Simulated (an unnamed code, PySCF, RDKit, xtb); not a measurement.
# Which structure has the formula AlSiNH2ClF?, part 2 of 2

Given the formula AlSiNH2ClF and nothing else, which arrangement of the atoms is the most stable in the gas at 298.15 K, and what are its properties?

xtb, the unnamed code and PySCF; isolated molecules. Earlier steps stand in the parts before.

### 11 c095b at CCSD(T)/def2-SVP

File input.yaml:

```yaml
crystal:
  periodic: [false, false, false]
  atoms:
    - symbol: Al
      position_ang: [0.629818, 1.952823, -0.473790]
    - symbol: Cl
      position_ang: [-1.600494, 1.091874, -0.655101]
    - symbol: F
      position_ang: [1.536730, 1.289892, -1.701990]
    - symbol: "N"
      position_ang: [0.606144, 0.934504, 1.114837]
    - symbol: Si
      position_ang: [-0.876202, 0.170878, 1.358612]
    - symbol: H
      position_ang: [0.554526, 3.524135, -0.377117]
    - symbol: H
      position_ang: [1.370514, 0.837401, 1.778384]
basis:
  gaussian:
    orbitals: def2-SVP
correlation:
  method: ccsd_t
  frozen_orbitals: {Cl: 5, F: 1, H: 0, "N": 1, Si: 5, Al: 5}
```

Launch:

```sh
$ dft run input.yaml --threads 1 --pin off --max-ram 2610MiB --events-out events.jsonl --progress --plain --runs-dir runs
```

The log of the run, shortened:

```text
Warning: RAYON_NUM_THREADS=1 ignored (pool sized by the plan → 1); use --threads N
Functional definition: HF
  name "HF"
[...]
855 factors; integrals over basis functions are off by at most 1.2e-3 eV
[...]
mean field -31160.97465735 eV, -1145.1446969905 hartree, gradient 1.4e-6 eV, S^2 0.000000; 0 other end points of the search recorded, 0 dependent functions left out
17 core orbitals not correlated: weight in the atoms' cores, before any rotation towards them, 1.000 or more for the frozen orbitals, at most 0.000 for the correlated occupied ones
reference -31160.97465735 eV, -1145.1446969905 hartree; 14, 14 occupied and 61, 61 virtual orbitals, 855 factors
second order -17.06287335 eV of doubles, -0.00000000 eV of singles
cycle   1  -17.51816045 eV  change   -4.6e-1 eV  update   1.1e-1
[...]
cycle  10  -18.08774458 eV  change   -2.6e-5 eV  update   2.2e-5
perturbative correction -0.45906554 eV, -0.0168703473 hartree
Total energy: -31179.52146747 eV, -1145.8262796909 hartree
```

Run time: 14 s. Hardware: 1 thread of Intel Xeon at 2.50GHz (Skylake/Cascade Lake), shared host.

For c012a the log finds that unrestricted Hartree-Fock orbitals lie lower, a sign to watch the closed-shell reference there.

### 12 Putting it together

Energies in kcal/mol from c188b; G adds the thermal terms to the CCSD(T)/def2-SVP + MP2/def2-TZVPP - MP2/def2-SVP energy.

| label | SMILES | spin | B3LYP/6-31G* | HF/def2-SVP | MP2/def2-SVP | CCSD(T)/def2-SVP + MP2/def2-TZVPP - MP2/def2-SVP | G | share at equilibrium | T1 |
| --- | --- | --- | --- | --- | --- | --- | --- | --- | --- |
| c188b | [Cl][AlH]1[NH][Si][F]1 ‡ | singlet | 0.0 | 0.0 | 0.0 | 0.0 | 0.0 | 93.3 % | 0.015 |
| c095b | [F][AlH]1[NH][Si][Cl]1 ‡ | singlet | 6.3 | 6.3 | 5.0 | 1.9 | 1.6 | 6.7 % | 0.016 |
| c012a | [F][Al]([Cl])[NH][SiH] | singlet | 12.5 | 8.8 | 11.6 | 8.9 | 8.2 | < 0.1 % | 0.014 |

‡ marks the bonded skeleton alone, with all bonds drawn single: no Lewis structure was assigned that passes a check against the bond lengths.

Lowest found: c188b, `[Cl][AlH]1[NH][Si][F]1` ‡, a singlet of point group C1. Bond lengths: Al1–Cl2 2.133 Å, Al1–F3 1.897 Å, Al1–N4 1.890 Å, F3–Si5 1.829 Å, N4–Si5 1.683 Å, N4–H6 1.013 Å, Al1–H7 1.574 Å. Some angles: Cl2–Al1–F3 107.8°, Cl2–Al1–N4 114.8°, F3–Al1–N4 77.9°, Al1–F3–Si5 95.7°, Al1–N4–Si5 101.1°, F3–Si5–N4 85.2°, Cl2–Al1–H7 117.8°, F3–Al1–H7 109.8°, N4–Al1–H7 120.2°, Al1–N4–H6 131.9°.

```xyz
7

Al    0.0923    0.6396    0.1329
Cl   -0.3572    1.6224   -1.7056
F     0.9510    1.8948    1.2665
N    -1.1915    0.8843    1.4979
Si   -0.4095    2.0018    2.4836
H    -2.1193    0.4990    1.6307
H     0.9373   -0.6871    0.0676
```

‡ marks the bonded skeleton alone, with all bonds drawn single: no Lewis structure was assigned that passes a check against the bond lengths.

### 13 Density, orbitals and dipole (PBE0/def2-TZVPD)

File input.yaml:

```yaml
crystal:
  periodic: [false, false, false]
  atoms:
    - symbol: Al
      position_ang: [0.092340, 0.639615, 0.132907]
    - symbol: Cl
      position_ang: [-0.357156, 1.622427, -1.705618]
    - symbol: F
      position_ang: [0.951023, 1.894805, 1.266469]
    - symbol: "N"
      position_ang: [-1.191479, 0.884333, 1.497907]
    - symbol: Si
      position_ang: [-0.409454, 2.001794, 2.483612]
    - symbol: H
      position_ang: [-2.119262, 0.499021, 1.630696]
    - symbol: H
      position_ang: [0.937330, -0.687069, 0.067645]
basis:
  gaussian: {orbitals: def2-TZVPD}
hamiltonian: {xc: {name: PBE0}}
output: {forces: true, orbitals: {seedname: orbitals}}
```

Launch:

```sh
$ dft run input.yaml --threads 1 --pin off --max-ram 2610MiB --events-out events.jsonl --progress --plain --runs-dir runs
```

The log of the run, shortened:

```text
Warning: RAYON_NUM_THREADS=1 ignored (pool sized by the plan → 1); use --threads N
Functional definition: PBE0
  name "PBE0"
[...]
1376 factors; their error is unknown
[...]
mean field -31229.29404278 eV, -1147.6553880964 hartree, gradient 2.8e-5 eV, S^2 0.000000; 0 other end points of the search recorded, 0 dependent functions left out
[...]
reference -31229.29408944 eV, -1147.6553898110 hartree; 31, 31 occupied and 196, 196 virtual orbitals, 1376 factors
[...]
Atom 2 at     0.951023     1.894805     1.266469 Å, force    -0.191752     0.010152     0.175716 eV/Å
Atom 3 at    -1.191479     0.884333     1.497907 Å, force     0.270102     0.230645     0.114927 eV/Å
Atom 4 at    -0.409454     2.001794     2.483612 Å, force    -0.064845    -0.451057    -0.604761 eV/Å
Atom 5 at    -2.119262     0.499021     1.630696 Å, force     0.237456     0.109666    -0.011929 eV/Å
Atom 6 at     0.937330    -0.687069     0.067645 Å, force    -0.019283     0.050897     0.016126 eV/Å
Dipole moment:    -0.309900    -0.029468     0.732064 e Å
```

Wall time 32 s (1 thread of Intel Xeon at 2.50GHz (Skylake/Cascade Lake), shared host); peak memory 0.66 GiB.

### 14 Frequencies after a tight-binding relaxation (GFN2-xTB)

File start.xyz:

```xyz
7
c188b
Al     0.092340     0.639615     0.132907
Cl    -0.357156     1.622427    -1.705618
F      0.951023     1.894805     1.266469
N     -1.191479     0.884333     1.497907
Si    -0.409454     2.001794     2.483612
H     -2.119262     0.499021     1.630696
H      0.937330    -0.687069     0.067645
```

Launch:

```sh
$ xtb start.xyz --gfn 2 --ohess tight
```

The log of the run, shortened:

```text
[...]
         ::                     SUMMARY                     ::
         :::::::::::::::::::::::::::::::::::::::::::::::::::::
         :: total energy             -16.207281884742 Eh    ::
         :: gradient norm              0.000123061087 Eh/a0 ::
         :: HOMO-LUMO gap              2.368515565618 eV    ::
         ::.................................................::
         :: SCC energy               -16.291665977043 Eh    ::
         :: -> isotropic ES            0.081109354133 Eh    ::
         :: -> anisotropic ES         -0.000028197934 Eh    ::
         :: -> anisotropic XC         -0.012929985785 Eh    ::
         :: -> dispersion             -0.005820241229 Eh    ::
         :: repulsion energy           0.084384092301 Eh    ::
         :: add. restraining           0.000000000000 Eh    ::
         :: total charge              -0.000000000000 e     ::
         :::::::::::::::::::::::::::::::::::::::::::::::::::::
[...]
          | TOTAL ENERGY              -16.207281884737 Eh   |
          | TOTAL ENTHALPY            -16.173352737661 Eh   |
          | TOTAL FREE ENERGY         -16.214272851601 Eh   |
          | GRADIENT NORM               0.000122879160 Eh/α |
[...]
```

### 15 Electronic excitations (TD-B3LYP/def2-SVPD)

An in-house driver calls PySCF's response routines at TD-B3LYP/def2-SVPD; it has no typed input.

The log of the run:

```text
coarse grid: 8264 points
cycle   1  E = -1147.5032879692  dE =  2.921e-01  |g| = 7.070e-01  |ddm| = 3.253e+00
cycle   2  E = -1147.2033286635  dE =  3.000e-01  |g| = 1.315e+00  |ddm| = 1.910e+00
cycle   3  E = -1147.6042174122  dE = -4.009e-01  |g| = 1.933e-01  |ddm| = 1.231e+00
cycle   4  E = -1147.6132196595  dE = -9.002e-03  |g| = 7.116e-02  |ddm| = 2.570e-01
cycle   5  E = -1147.6140357994  dE = -8.161e-04  |g| = 2.305e-02  |ddm| = 6.387e-02
cycle   6  E = -1147.6141444743  dE = -1.087e-04  |g| = 4.604e-03  |ddm| = 3.276e-02
cycle   7  E = -1147.6141506811  dE = -6.207e-06  |g| = 5.794e-04  |ddm| = 7.418e-03
final grid: 68904 points
cycle   8  E = -1147.7454911403  dE = -1.162e-05  |g| = 4.274e-03  |ddm| = 2.948e-02
cycle   9  E = -1147.7454825120  dE =  8.628e-06  |g| = 7.681e-03  |ddm| = 1.029e-02
cycle  10  E = -1147.7454946773  dE = -1.217e-05  |g| = 8.895e-04  |ddm| = 6.516e-03
cycle  11  E = -1147.7454948811  dE = -2.038e-07  |g| = 1.989e-04  |ddm| = 1.389e-03
cycle  12  E = -1147.7454948879  dE = -6.752e-09  |g| = 8.052e-05  |ddm| = 2.161e-04
cycle  13  E = -1147.7454948891  dE = -1.191e-09  |g| = 1.446e-05  |ddm| = 8.999e-05
cycle  14  E = -1147.7454948891  dE = -5.525e-11  |g| = 5.145e-06  |ddm| = 2.626e-05
converged SCF energy = -1147.7454948891

Static polarisability (au): isotropic 72.722, principal 64.699 68.767 84.700

Singlet excitations
state   eV       nm        f      main configurations
  1   4.7608    260.4   0.02483   H->L 0.97
  2   5.4270    228.5   0.02693   H-1->L 0.45, H-2->L 0.43
  3   5.4401    227.9   0.03076   H-2->L 0.49, H-1->L 0.47
  4   5.6094    221.0   0.02723   H-3->L 0.84, H->L+1 0.10
  5   5.8473    212.0   0.02474   H->L+1 0.77
  6   6.1114    202.9   0.00403   H-1->L+1 0.69, H-3->L+1 0.13, H-2->L+1 0.09
  7   6.3188    196.2   0.01450   H-4->L 0.73, H-2->L+1 0.10
  8   6.5815    188.4   0.06503   H-2->L+1 0.74, H-4->L 0.11

Triplet excitations (Tamm-Dancoff, eV): 3.3554 4.2553 4.7000
```

The roots found:

| excited state | energy (eV) | strength |
| --- | --- | --- |
| 1 | 4.761 | 0.0248 |
| 2 | 5.427 | 0.0269 |
| 3 | 5.440 | 0.0308 |
| 4 | 5.609 | 0.0272 |
| 5 | 5.847 | 0.0247 |
| 6 | 6.111 | 0.0040 |
| 7 | 6.319 | 0.0145 |
| 8 | 6.582 | 0.0650 |

### 16 NMR shieldings (GIAO PBE0/pcSseg-1)

An in-house driver calls PySCF's response routines at GIAO PBE0/pcSseg-1; it has no typed input.

The log of the run:

```text
coarse grid: 8264 points
cycle   1  E = -1147.3748464045  dE =  3.061e-01  |g| = 6.766e-01  |ddm| = 2.508e+00
cycle   2  E = -1147.2092221124  dE =  1.656e-01  |g| = 1.105e+00  |ddm| = 1.205e+00
cycle   3  E = -1147.4650177342  dE = -2.558e-01  |g| = 1.593e-01  |ddm| = 7.979e-01
cycle   4  E = -1147.4707903453  dE = -5.773e-03  |g| = 5.397e-02  |ddm| = 1.584e-01
cycle   5  E = -1147.4712158518  dE = -4.255e-04  |g| = 1.774e-02  |ddm| = 3.425e-02
cycle   6  E = -1147.4712720712  dE = -5.622e-05  |g| = 3.205e-03  |ddm| = 1.618e-02
cycle   7  E = -1147.4712742758  dE = -2.205e-06  |g| = 4.316e-04  |ddm| = 3.296e-03
final grid: 68904 points
cycle   8  E = -1147.5010835344  dE = -1.727e-05  |g| = 5.782e-03  |ddm| = 1.032e-02
cycle   9  E = -1147.5010699833  dE =  1.355e-05  |g| = 9.652e-03  |ddm| = 9.115e-03
cycle  10  E = -1147.5010894175  dE = -1.943e-05  |g| = 1.024e-03  |ddm| = 6.296e-03
cycle  11  E = -1147.5010896198  dE = -2.022e-07  |g| = 1.675e-04  |ddm| = 9.995e-04
cycle  12  E = -1147.5010896266  dE = -6.872e-09  |g| = 4.881e-05  |ddm| = 2.186e-04
cycle  13  E = -1147.5010896271  dE = -4.325e-10  |g| = 1.774e-05  |ddm| = 5.157e-05
converged SCF energy = -1147.5010896271

GIAO shielding tensors (ppm)
atom      isotropic    diamagn.    paramagn.     s11        s22        s33       span
  0 Al     428.657     793.620    -364.963    396.032    415.927    474.013     77.981
  1 Cl     916.322    1149.290    -232.968    815.034    898.578   1035.353    220.319
  2 F      256.956     476.433    -219.477    170.607    281.697    318.564    147.957
  3 N       54.301     324.307    -270.007   -197.119    155.915    204.106    401.225
  4 Si     194.310     875.915    -681.605   -165.438    136.864    611.504    776.942
  5 H       24.663      30.730      -6.067     19.562     25.029     29.398      9.836
  6 H       26.743      29.044      -2.301     23.110     24.468     32.651      9.541
```

Isotropic shieldings (absolute, not shifts):

| atoms | shielding (ppm) |
| --- | --- |
| Al1 | 428.7 |
| Cl2 | 916.3 |
| F3 | 257.0 |
| N4 | 54.3 |
| Si5 | 194.3 |
| H6 | 24.66 |
| H7 | 26.74 |

### 17 The cation at the same geometry (PBE0/def2-TZVPD)

File input.yaml:

```yaml
crystal:
  periodic: [false, false, false]
  atoms:
    - {symbol: Al, position_ang: [0.092340, 0.639615, 0.132907]}
    - {symbol: Cl, position_ang: [-0.357156, 1.622427, -1.705618]}
    - {symbol: F, position_ang: [0.951023, 1.894805, 1.266469]}
    - {symbol: "N", position_ang: [-1.191479, 0.884333, 1.497907]}
    - {symbol: Si, position_ang: [-0.409454, 2.001794, 2.483612]}
    - {symbol: H, position_ang: [-2.119262, 0.499021, 1.630696]}
    - {symbol: H, position_ang: [0.937330, -0.687069, 0.067645]}
basis:
  gaussian:
    orbitals: def2-TZVPD
magnetization:
  spin_polarized: true
  initial_magnetization: 1
total_charge: 1
hamiltonian:
  xc: {name: PBE0}
```

Launch:

```sh
$ dft run input.yaml --threads 1 --pin off --max-ram 2610MiB --events-out events.jsonl --progress --plain --runs-dir runs
```

The log of the run, shortened:

```text
Warning: RAYON_NUM_THREADS=1 ignored (pool sized by the plan → 1); use --threads N
Functional definition: PBE0
  name "PBE0"
[...]
1376 factors; their error is unknown
[...]
mean field -31219.31844778 eV, -1147.2887917418 hartree, gradient 2.8e-5 eV, S^2 0.758933; 4 other end points of the search recorded, 0 dependent functions left out
reference -31219.31849195 eV, -1147.2887933649 hartree; 31, 30 occupied and 196, 197 virtual orbitals, 1376 factors
Total energy: -31219.31849195 eV, -1147.2887933649 hartree
```

It took 92 s on 1 thread of Intel Xeon at 2.50GHz (Skylake/Cascade Lake), shared host; peak memory 0.79 GiB.

Difference from the parent: 9.98 eV.

### 18 The anion at the same geometry (PBE0/def2-TZVPD)

input.yaml, as its differences from that of step 17:

```diff
@@ -6,3 +6,3 @@
     - {symbol: F, position_ang: [0.951023, 1.894805, 1.266469]}
-    - {symbol: "N", position_ang: [-1.191479, 0.884333, 1.497907]}
+    - {symbol: N, position_ang: [-1.191479, 0.884333, 1.497907]}
     - {symbol: Si, position_ang: [-0.409454, 2.001794, 2.483612]}
@@ -13,2 +13,3 @@
     orbitals: def2-TZVPD
+total_charge: -1
 magnetization:
@@ -16,4 +17,5 @@
   initial_magnetization: 1
-total_charge: 1
 hamiltonian:
-  xc: {name: PBE0}
+  xc: pbe0
+scf:
+  lower_state_search: "off"
```

Launch:

```sh
$ dft run input.yaml --threads 1 --pin off --max-ram 2610MiB --events-out events.jsonl --progress --plain --runs-dir runs
```

The log of the run, shortened:

```text
Warning: RAYON_NUM_THREADS=1 ignored (pool sized by the plan → 1); use --threads N
Functional definition: PBE0
  name "PBE0"
[...]
1376 factors; their error is unknown
[...]
mean field -31229.72827333 eV, -1147.6713457748 hartree, gradient 2.4e-6 eV, S^2 0.759459; 0 other end points of the search recorded, 0 dependent functions left out
reference -31229.72831816 eV, -1147.6713474222 hartree; 32, 31 occupied and 195, 196 virtual orbitals, 1376 factors
Total energy: -31229.72831816 eV, -1147.6713474222 hartree
Checks for a lower state left out: stability, starts, cluster_reference, orbital_swaps, neighbouring_geometries, increment
```

It took 36 s on 1 thread of Intel Xeon at 2.50GHz (Skylake/Cascade Lake), shared host; peak memory 0.69 GiB.

Parent less the species with the added electron: 0.43 eV.

### 19 The triplet at the same geometry (PBE0/def2-TZVPD)

input.yaml, as its differences from that of step 18:

```diff
@@ -6,3 +6,3 @@
     - {symbol: F, position_ang: [0.951023, 1.894805, 1.266469]}
-    - {symbol: N, position_ang: [-1.191479, 0.884333, 1.497907]}
+    - {symbol: "N", position_ang: [-1.191479, 0.884333, 1.497907]}
     - {symbol: Si, position_ang: [-0.409454, 2.001794, 2.483612]}
@@ -13,9 +13,6 @@
     orbitals: def2-TZVPD
-total_charge: -1
 magnetization:
   spin_polarized: true
-  initial_magnetization: 1
+  initial_magnetization: 2
 hamiltonian:
   xc: pbe0
-scf:
-  lower_state_search: "off"
```

Launch:

```sh
$ dft run input.yaml --threads 1 --pin off --max-ram 2610MiB --events-out events.jsonl --progress --plain --runs-dir runs
```

The log of the run, shortened:

```text
Warning: RAYON_NUM_THREADS=1 ignored (pool sized by the plan → 1); use --threads N
Functional definition: PBE0
  name "PBE0"
[...]
1376 factors; their error is unknown
[...]
mean field -31226.07666249 eV, -1147.5371515515 hartree, gradient 6.8e-5 eV, S^2 2.004856; 4 other end points of the search recorded, 0 dependent functions left out
reference -31226.07670932 eV, -1147.5371532725 hartree; 32, 30 occupied and 195, 197 virtual orbitals, 1376 factors
Total energy: -31226.07670932 eV, -1147.5371532725 hartree
```

Wall time 68 s (1 thread of Intel Xeon at 2.50GHz (Skylake/Cascade Lake), shared host); peak memory 0.79 GiB.

It lies 3.22 eV above the singlet.

### 20 Summary of results

This closing draws on all 2 parts.

| quantity | value |
| --- | --- |
| lowest structure found | [Cl][AlH]1[NH][Si][F]1 ‡, singlet, C1 |
| next finalist | [F][AlH]1[NH][Si][Cl]1 ‡, singlet, 1.6 kcal/mol higher in G |
| share at equilibrium, among the finalists | 93.3 % |
| funnel | 85 starts, 69 minima at GFN2-xTB, 20 screening runs, 6 relaxed, 3 ranked |
| harmonic wavenumbers, lowest and highest (B3LYP/6-31G*) | 96 and 3618 cm⁻¹ |
| rotational constants, same geometry | 0.1932, 0.04807, 0.04595 cm⁻¹ |
| dipole moment (PBE0/def2-TZVPD) | 3.82 D |
| HOMO energy (PBE0/def2-TZVPD) | -8.09 eV |
| LUMO energy (PBE0/def2-TZVPD) | -2.23 eV |
| HOMO–LUMO gap (PBE0/def2-TZVPD) | 5.86 eV |
| lowest excitation (TD-B3LYP/def2-SVPD) | 4.76 eV (f = 0.025) |
| strongest of the states computed, same level | 6.58 eV (f = 0.065) |
| lowest triplet excitation, same level, Tamm-Dancoff | 3.36 eV |
| vertical ionisation energy | 9.98 eV |
| vertical electron affinity | 0.43 eV |
| vertical triplet less singlet | +3.22 eV |

In words: `[Cl][AlH]1[NH][Si][F]1` ‡ comes out lowest. The margin, 1.6 kcal/mol, is modest. B3LYP/6-31G*, HF/def2-SVP and MP2/def2-SVP already put its bonding pattern lowest among the structures in one piece. 9 minima inside the window were never screened. Lowest found is not proven lowest: the search is finite, and each finalist counts with one conformer. Patterns outside the rules of the enumeration were met only by chance.

‡ marks the bonded skeleton alone, with all bonds drawn single: no Lewis structure was assigned that passes a check against the bond lengths.
